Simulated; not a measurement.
# CaPdN: the cost of one run

Method: DFT PBE, scalar-relativistic, plane waves, PAW.

## (1) The starting structure

Symmetry: P-6m2, No. 187, hexagonal system. The conventional cell has a = 4.144 Å, b = 4.144 Å, c = 4.200 Å, α = 90.00°, β = 90.00°, γ = 120.00°. Ca (site symmetry -6m2) has 3 N at 2.39 Å as nearest neighbours. Ag (site symmetry -6m2) has 2 N at 2.10 Å as nearest neighbours. N (site symmetry -6m2) has 2 Ag at 2.10 Å and 3 Ca at 2.39 Å as nearest neighbours.

Coordinates:

```
CELL_PARAMETERS angstrom
4.14370 0.00000 0.00000
-2.07185 3.58855 0.00000
0.00000 0.00000 4.20014
ATOMIC_POSITIONS crystal
Ca 0.00000 0.00000 0.50000
Ag 0.66667 0.33333 0.00000
N 0.66667 0.33333 0.50000
```

The structure comes from the Materials Project (structure only).

## (2) One element swapped, cell strained: Ag → Pd, first probe

What differs from the listed cell: Pd takes all sites of Ag, and lengths are scaled by 0.991 as a first guess of the size; strain xx, yy, zz, yz, xz, xy = -2.2, -2.2, -2.2, +0.0, +0.0, +0.0 %.

Contents of input.yaml:

```yaml
crystal:
  lattice:
    - [4.0156883707, 0.0, 0.0]
    - [-2.0078441853, 3.4776881427, 0.0]
    - [0.0, 0.0, 4.0703873465]
  atoms:
    - { symbol: Ca, position: [0.0, 0.0, 0.5] }
    - { symbol: Pd, position: [0.66666667, 0.33333333, 0.0] }
    - { symbol: "N", position: [0.66666667, 0.33333333, 0.5] }
basis:
  ecutwfc: 420
kpoints:
  mp_grid: { grid: [6, 6, 4] }
hamiltonian:
  xc: pbe
scf:
  occupations: { method: gaussian, width: 0.1 }
output:
  forces: true
  stress: true
  eigenvalues: true
```

The run is started by

```console
> dft run input.yaml --threads 1 --pin off --max-ram 1331MiB --backend cpu --events-out ev --progress --plain --runs-dir out
```

What time and memory should one allow on 1 thread of an x86-64 CPU, shared host?

About 4.7 s, with a peak of 0.34 GiB.
